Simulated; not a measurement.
Debugging vertical energies of changing the electron count of BFH4O2Si, SMILES OB(O)[SiH2]F (the Python package of the program (0.2.0)).

`run_ip.py`
```python
import dft
from ase import Atoms


def energy(molecule, charge=0, unpaired=0):
    calc = (
        molecule
        .basis(gaussian="def2-SVP")
        .functional("hf")
    )
    if charge:
        calc = calc.charge(charge)
    if unpaired:
        calc = calc.spin("collinear", total=unpaired)
    return calc.run(threads=1, backend="cpu").report["free_energy_ev"]

atoms = Atoms(["O", "B", "O", "Si", "F", "H", "H", "H", "H"], positions=[
    (-0.2969, 0.3485, 1.8376),
    (0.2781, 0.3355, 0.5075),
    (1.4931, 1.0632, 0.2465),
    (-0.464, -0.6861, -0.9176),
    (-0.9063, 0.3136, -2.2241),
    (-0.954, 1.1895, 1.7798),
    (2.2678, 0.4182, 0.494),
    (0.4371, -1.721, -1.3682),
    (-1.7665, -1.3076, -0.3726),
])
geometry = dft.Crystal.molecule_from_ase(atoms)

parent = energy(geometry, 0, 0)
cation = energy(geometry, 1, 1)
print(f"E(N)   = {parent:.5f} eV")
print(f"E(N-1) = {cation:.5f} eV  (1 unpaired)")
print(f"vertical ionisation energy {cation - parent:.3f} eV")
```

Output of `python run_ip.py`:
```text
Traceback (most recent call last):
  File "run_ip.py", line 30, in <module>
    parent = energy(geometry, 0, 0)
  File "run_ip.py", line 8, in energy
    .basis(gaussian="def2-SVP")
     ^^^^^
AttributeError: 'Crystal' object has no attribute 'basis'
```

Find the fault and give the corrected script.

The fault: settings are called on the crystal, without .calculation(). The change:

```diff
--- before
+++ after
@@ -6,3 +6,3 @@
     calc = (
-        molecule
+        molecule.calculation()
         .basis(gaussian="def2-SVP")
```

The mended script runs so:

Running `python run_ip.py` prints:
```text
E(N)   = -15371.15969 eV
E(N-1) = -15360.98418 eV  (1 unpaired)
vertical ionisation energy 10.176 eV
```

Total energies depend on the basis set; only differences at equal settings carry meaning. The geometry is a force-field or estimated start, not a minimum of this method, and the basis set is short of its limit. All parts are taken at fixed geometry, without zero-point energy. At an unrelaxed start these energies can be a whole eV from those at the minimum, and a small affinity can change sign. Hartree-Fock leaves correlation out, so bond, atomisation and ionisation energies come out well too low. It ran for 10 s on 1 thread of Arm Neoverse V1 (shared host), peak memory 0.32 GiB.

(Lines on the test bed's own set-up are left out of the output.)
